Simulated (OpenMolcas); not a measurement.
**Fe²⁺ among point charges: CASSCF levels and susceptibility**

How does a field of 6 point charges split the states of Fe²⁺, and what χT follows?

Program: OpenMolcas 26.06. Level of theory: state-averaged CASSCF, spin-orbit coupling by RASSI with atomic mean-field integrals. These are calculated values, not measurements, unless marked.

1 further run of the same task is left out (it didn't finish).

### 1 The atom as given

| Item | Value |
| --- | --- |
| Species | Fe²⁺ (iron, Z = 26, 24 electrons) |
| Basis | ANO-RCC-VDZP [5s4p2d1f], 34 functions |
| Scalar Hamiltonian | DKH2, point nucleus |
| Inactive shells | 1s 2s 2p 3s 3p |
| Active space | 6 electrons in 5 orbitals (3d) |
| Some configurations of this space | 3d⁶ |
| Orbitals | optimised for each spin and parity, averaged over all roots |

Outer shells as boxes (Hund's rule):

3d6
```
3d [↑↓][↑ ][↑ ][↑ ][↑ ]
```

The ion sits among 6 point charges of -2 e arranged as a trigonal antiprism (D3d), 2.1 Å from the ion, with a polar angle of 58.6° against the regular 54.74°. The active orbitals were held to one l.

The work runs as a chain of OpenMolcas steps in one folder; each step below is one input file. Labels, J, g values, rates, χT and fits are worked out afterwards by a script from the matrices that RASSI stores. The input lists half of the charges; inversion (Group=XYZ) makes the rest.

### 2 GATEWAY and SEWARD: basis and integrals

File a.inp:

```
&GATEWAY
Coord
1

Fe 0.0 0.0 0.0
Basis=ANO-RCC-VDZP
Group=XYZ
NoMove
AngMom=0.0 0.0 0.0
AMFI
XField
3 Angstrom 0
0.000000 1.791828 1.095149 -2.000000
1.551769 -0.895914 1.095149 -2.000000
1.551769 0.895914 -1.095149 -2.000000
&SEWARD
```

Run with:

```sh
OMP_NUM_THREADS=1 MOLCAS_MEM=1689 MOLCAS_PROJECT=a pymolcas a.inp > a.log
```

The log of the run:

```text
Basis set label: FE.ANO-RCC...5S4P2D1F.

      Electronic valence basis set:
      ------------------
      Associated Effective Charge  26.000000 au
      Associated Actual Charge     26.000000 au
      Nuclear Model: Point charge

      Shell  nPrim  nBasis  Cartesian Spherical Contaminant
         s      21       5        X
         p      15       4        X
         d      10       2                 X
         f       6       1                 X
                  Relativistic Douglas-Kroll-Hess integrals:
                    - DKH order of Hamiltonian: 2
                    - DKH order of Properties : 0
                  Atomic mean-field integrals
```

### 3 CASSCF: quintets of even parity, 5 roots

File a.inp:

```
&RASSCF
FileOrb=start.orb
Symmetry=1
Spin=5
nActEl=6 0 0
Inactive=3 6
Ras2=5 0
CIRoot=5 5 1
SDav=5
CIMx=300
Iter=120 100
PrWF=0.3
OrbListing=Nothing
MaxOrb=0
SupSym
1
10 4 5 6 7 8 11 12 13 14 15
0
>>> COPY $Project.JobIph JOB001
```

start.orb holds the contracted functions of the basis, ordered by shell, or the orbitals of the step before.

The log of the run:

```text
Wave function specifications:
      -----------------------------

      Number of closed shell electrons          18
      Number of electrons in active shells       6
      Max number of holes in RAS1 space          0
      Max nr of electrons in RAS3 space          0
      Number of inactive orbitals                9
      Number of active orbitals                  5
      Number of secondary orbitals              20
      Spin quantum number                      2.0
      State symmetry                             1
Orbital specifications:
      -----------------------

      Symmetry species                           1   2
                                                ag  au
      Frozen orbitals                            0   0
      Inactive orbitals                          3   6
      Active orbitals                            5   0
      RAS1 orbitals                              0   0
      RAS2 orbitals                              5   0
      RAS3 orbitals                              0   0
      Secondary orbitals                         7  13
      Deleted orbitals                           0   0
      Number of basis functions                 15  19
      Number of CSFs                             5
      Number of root(s) required                 5
      Iter CI   SX   CI       RASSCF       Energy    max ROT     max BLB   max BLB  Level Ln srch  Step   QN
          iter iter root      energy       change     param      element    value   shift minimum  type update
 Nr of preliminary CI iterations:   1
      Total energies have been shifted. Add                -1000.00 au
        1   1    6    0  -276.52877325    0.00E+00  -8.95E-02    7  14 1  1.53E-01*  0.00   0.00    SX    NO
        2   1    6    0  -276.54735518   -1.86E-02*  7.70E-02    6  12 2  1.78E-01*  0.00   0.00    SX    NO
        3   1    6    0  -276.54991740   -2.56E-03*  6.57E-02    4  10 2 -1.47E-01*  0.00   0.00    SX    NO
        4   1    6    0  -276.55540957   -5.49E-03*  6.06E-02    6  12 2  1.34E-01*  0.00   0.00    SX    NO
        5   1    6    0  -276.55662975   -1.22E-03*  2.62E-02    6  12 2 -1.23E-01*  0.00   0.51    LS   YES
        6   1    6    0  -276.57117093   -1.45E-02* -3.92E-03    4  10 2 -1.09E-02*  0.00   1.13    QN   YES
        7   1    5    0  -276.57136166   -1.91E-04*  2.02E-04    6  12 2  1.10E-03*  0.00   0.94    QN   YES
        8   1    4    0  -276.57136245   -7.85E-07*  8.86E-06    6  12 2  6.66E-05   0.00   1.01    QN   YES
        9   1    3    0  -276.57136245   -2.93E-09   2.01E-06    6  12 2  7.54E-06   0.00   1.16    QN   YES
      Convergence after  9 iterations
       10   1    3    0  -276.57136245   -6.34E-11   2.01E-06    5  15 1  5.65E-08   0.00   1.16    QN   YES
      Natural orbitals and occupation numbers for root  1
      sym 1:   2.000000   1.000000   1.000000   1.000000   1.000000
      Natural orbitals and occupation numbers for root  2
      sym 1:   1.000000   2.000000   1.000000   1.000000   1.000000
      Natural orbitals and occupation numbers for root  3
      sym 1:   1.000000   1.000000   1.000000   2.000000   1.000000
::    RASSCF root number  1 Total energy:  -1276.58842635
::    RASSCF root number  2 Total energy:  -1276.57935362
::    RASSCF root number  3 Total energy:  -1276.57935359
::    RASSCF root number  4 Total energy:  -1276.55483937
::    RASSCF root number  5 Total energy:  -1276.55483933
```

### 4 Reference wave functions, triplets of even parity, 45 roots

File a.inp:

```
&RASSCF
FileOrb=start.orb
Symmetry=1
Spin=3
nActEl=6 0 0
Inactive=3 6
Ras2=5 0
CIRoot=45 45 1
SDav=45
CIMx=300
Iter=120 100
PrWF=0.3
OrbListing=Nothing
MaxOrb=0
SupSym
1
10 4 5 6 7 8 11 12 13 14 15
0
>>> COPY $Project.JobIph JOB002
```

Run with:

```sh
OMP_NUM_THREADS=1 MOLCAS_MEM=1689 MOLCAS_PROJECT=a pymolcas a.inp > a.log
```

The log of the run:

```text
Wave function specifications:
      -----------------------------

      Number of closed shell electrons          18
      Number of electrons in active shells       6
      Max number of holes in RAS1 space          0
      Max nr of electrons in RAS3 space          0
      Number of inactive orbitals                9
      Number of active orbitals                  5
      Number of secondary orbitals              20
      Spin quantum number                      1.0
      State symmetry                             1
Orbital specifications:
      -----------------------

      Symmetry species                           1   2
                                                ag  au
      Frozen orbitals                            0   0
      Inactive orbitals                          3   6
      Active orbitals                            5   0
      RAS1 orbitals                              0   0
      RAS2 orbitals                              5   0
      RAS3 orbitals                              0   0
      Secondary orbitals                         7  13
      Deleted orbitals                           0   0
      Number of basis functions                 15  19
      Number of CSFs                            45
      Number of root(s) required                45
      Iter CI   SX   CI       RASSCF       Energy    max ROT     max BLB   max BLB  Level Ln srch  Step   QN
          iter iter root      energy       change     param      element    value   shift minimum  type update
 Nr of preliminary CI iterations:   1
      Total energies have been shifted. Add                -1000.00 au
        1   1    5    0  -276.41672503    0.00E+00  -1.29E-02    5  12 1 -1.96E-02*  0.00   0.00    SX    NO
        2   1    6    0  -276.41707956   -3.55E-04* -9.18E-03    4  12 2 -2.56E-02*  0.00   0.00    SX    NO
        3   1    6    0  -276.41713276   -5.32E-05*  9.29E-03    4  12 2  2.06E-02*  0.00   0.00    SX    NO
        4   1    6    0  -276.41716248   -2.97E-05* -8.82E-03    4  12 2 -2.04E-02*  0.00   0.00    SX    NO
        5   1    6    0  -276.41719998   -3.75E-05* -4.22E-03    4  12 2  1.94E-02*  0.00   0.51    LS   YES
        6   1    4    0  -276.41755923   -3.59E-04*  8.43E-05    5  11 2  3.91E-04*  0.00   1.02    QN   YES
        7   1    3    0  -276.41755937   -1.39E-07*  8.65E-07    6  10 2  2.38E-06   0.00   1.01    QN   YES
        8   1    2    0  -276.41755937   -1.11E-11  -6.25E-08    4   9 2  2.75E-07   0.00   1.03    QN   YES
      Convergence after  8 iterations
        9   1    2    0  -276.41755937    4.55E-13  -6.25E-08    4   9 2  3.08E-08   0.00   1.03    QN   YES
      Natural orbitals and occupation numbers for root  1
      sym 1:   1.473401   1.877146   0.588026   1.473403   0.588024
      Natural orbitals and occupation numbers for root  2
      sym 1:   1.297558   1.601341   0.824511   1.847396   0.429193
      Natural orbitals and occupation numbers for root  3
      sym 1:   1.842799   1.289738   0.431226   1.613046   0.823191
::    RASSCF root number  1 Total energy:  -1276.49176387
::    RASSCF root number  2 Total energy:  -1276.49033036
::    RASSCF root number  3 Total energy:  -1276.49033035
::    RASSCF root number  4 Total energy:  -1276.48403984
::    RASSCF root number  5 Total energy:  -1276.48403983
::    RASSCF root number  6 Total energy:  -1276.48099758
::    RASSCF root number  7 Total energy:  -1276.47680510
::    RASSCF root number  8 Total energy:  -1276.47680510
::    RASSCF root number  9 Total energy:  -1276.47203166
::    RASSCF root number 10 Total energy:  -1276.46878764
::    RASSCF root number 11 Total energy:  -1276.46878762
::    RASSCF root number 12 Total energy:  -1276.46387450
::    RASSCF root number 13 Total energy:  -1276.46360068
::    RASSCF root number 14 Total energy:  -1276.46360067
::    RASSCF root number 15 Total energy:  -1276.45827606
::    RASSCF root number 16 Total energy:  -1276.45611623
::    RASSCF root number 17 Total energy:  -1276.45611623
::    RASSCF root number 18 Total energy:  -1276.45422295
::    RASSCF root number 19 Total energy:  -1276.45100484
::    RASSCF root number 20 Total energy:  -1276.45100483
::    RASSCF root number 21 Total energy:  -1276.44965182
::    RASSCF root number 22 Total energy:  -1276.44898352
::    RASSCF root number 23 Total energy:  -1276.44621381
::    RASSCF root number 24 Total energy:  -1276.44621380
::    RASSCF root number 25 Total energy:  -1276.44071012
::    RASSCF root number 26 Total energy:  -1276.44071010
::    RASSCF root number 27 Total energy:  -1276.43210263
::    RASSCF root number 28 Total energy:  -1276.42939409
::    RASSCF root number 29 Total energy:  -1276.42939408
::    RASSCF root number 30 Total energy:  -1276.42624695
```

### 5 CASSCF: singlets of even parity, 50 roots

File a.inp:

```
&RASSCF
FileOrb=start.orb
Symmetry=1
Spin=1
nActEl=6 0 0
Inactive=3 6
Ras2=5 0
CIRoot=50 50 1
SDav=50
CIMx=300
Iter=120 100
PrWF=0.3
OrbListing=Nothing
MaxOrb=0
SupSym
1
10 4 5 6 7 8 11 12 13 14 15
0
>>> COPY $Project.JobIph JOB003
```

Run with:

```sh
OMP_NUM_THREADS=1 MOLCAS_MEM=1689 MOLCAS_PROJECT=a pymolcas a.inp > a.log
```

The log of the run:

```text
Wave function specifications:
      -----------------------------

      Number of closed shell electrons          18
      Number of electrons in active shells       6
      Max number of holes in RAS1 space          0
      Max nr of electrons in RAS3 space          0
      Number of inactive orbitals                9
      Number of active orbitals                  5
      Number of secondary orbitals              20
      Spin quantum number                      0.0
      State symmetry                             1
Orbital specifications:
      -----------------------

      Symmetry species                           1   2
                                                ag  au
      Frozen orbitals                            0   0
      Inactive orbitals                          3   6
      Active orbitals                            5   0
      RAS1 orbitals                              0   0
      RAS2 orbitals                              5   0
      RAS3 orbitals                              0   0
      Secondary orbitals                         7  13
      Deleted orbitals                           0   0
      Number of basis functions                 15  19
      Number of CSFs                            50
      Number of root(s) required                50
      Iter CI   SX   CI       RASSCF       Energy    max ROT     max BLB   max BLB  Level Ln srch  Step   QN
          iter iter root      energy       change     param      element    value   shift minimum  type update
 Nr of preliminary CI iterations:   1
      Total energies have been shifted. Add                -1000.00 au
        1   1    5    0  -276.34107289    0.00E+00  -5.33E-03    6  14 1  8.47E-03*  0.00   0.00    SX    NO
        2   1    6    0  -276.34115990   -8.70E-05* -3.65E-03    4  12 2 -1.27E-02*  0.00   0.00    SX    NO
        3   1    5    0  -276.34117124   -1.13E-05*  3.74E-03    4  12 2  1.03E-02*  0.00   0.00    SX    NO
        4   1    5    0  -276.34117851   -7.26E-06* -3.56E-03    4  12 2 -1.03E-02*  0.00   0.00    SX    NO
        5   1    5    0  -276.34118647   -7.96E-06* -1.73E-03    4  12 2  9.81E-03*  0.00   0.51    LS   YES
        6   1    4    0  -276.34127878   -9.23E-05* -1.93E-05    6  10 2  8.79E-05   0.00   1.01    QN   YES
        7   1    3    0  -276.34127879   -9.47E-09   3.93E-07    4   9 2  1.87E-06   0.00   1.01    QN   YES
      Convergence after  7 iterations
        8   1    3    0  -276.34127879   -4.09E-12   3.93E-07    4  12 2 -4.24E-07   0.00   1.01    QN   YES
      Natural orbitals and occupation numbers for root  1
      sym 1:   1.922707   1.887977   0.150670   1.887977   0.150670
      Natural orbitals and occupation numbers for root  2
      sym 1:   1.962558   1.427640   0.591081   1.427640   0.591081
      Natural orbitals and occupation numbers for root  3
      sym 1:   1.258018   1.933271   0.773094   1.699856   0.335761
::    RASSCF root number  1 Total energy:  -1276.45614389
::    RASSCF root number  2 Total energy:  -1276.44690145
::    RASSCF root number  3 Total energy:  -1276.44236003
::    RASSCF root number  4 Total energy:  -1276.44236002
::    RASSCF root number  5 Total energy:  -1276.43407719
::    RASSCF root number  6 Total energy:  -1276.43102144
::    RASSCF root number  7 Total energy:  -1276.43102143
::    RASSCF root number  8 Total energy:  -1276.42332125
::    RASSCF root number  9 Total energy:  -1276.42332123
::    RASSCF root number 10 Total energy:  -1276.41909824
::    RASSCF root number 11 Total energy:  -1276.41603977
::    RASSCF root number 12 Total energy:  -1276.41603976
::    RASSCF root number 13 Total energy:  -1276.41537162
::    RASSCF root number 14 Total energy:  -1276.41270890
::    RASSCF root number 15 Total energy:  -1276.41196679
::    RASSCF root number 16 Total energy:  -1276.41076639
::    RASSCF root number 17 Total energy:  -1276.41076638
::    RASSCF root number 18 Total energy:  -1276.40301259
::    RASSCF root number 19 Total energy:  -1276.40301258
::    RASSCF root number 20 Total energy:  -1276.39728027
::    RASSCF root number 21 Total energy:  -1276.39709538
::    RASSCF root number 22 Total energy:  -1276.39709538
::    RASSCF root number 23 Total energy:  -1276.38494088
::    RASSCF root number 24 Total energy:  -1276.38494086
::    RASSCF root number 25 Total energy:  -1276.38291263
::    RASSCF root number 26 Total energy:  -1276.37106622
::    RASSCF root number 27 Total energy:  -1276.36301894
::    RASSCF root number 28 Total energy:  -1276.36301893
::    RASSCF root number 29 Total energy:  -1276.35534604
::    RASSCF root number 30 Total energy:  -1276.35233041
```

[end of part 1 of 2]

Cost: the OpenMolcas run behind this took 19 s of wall time on one thread of Arm Neoverse V2. The host was shared with other jobs, which can slow a run.
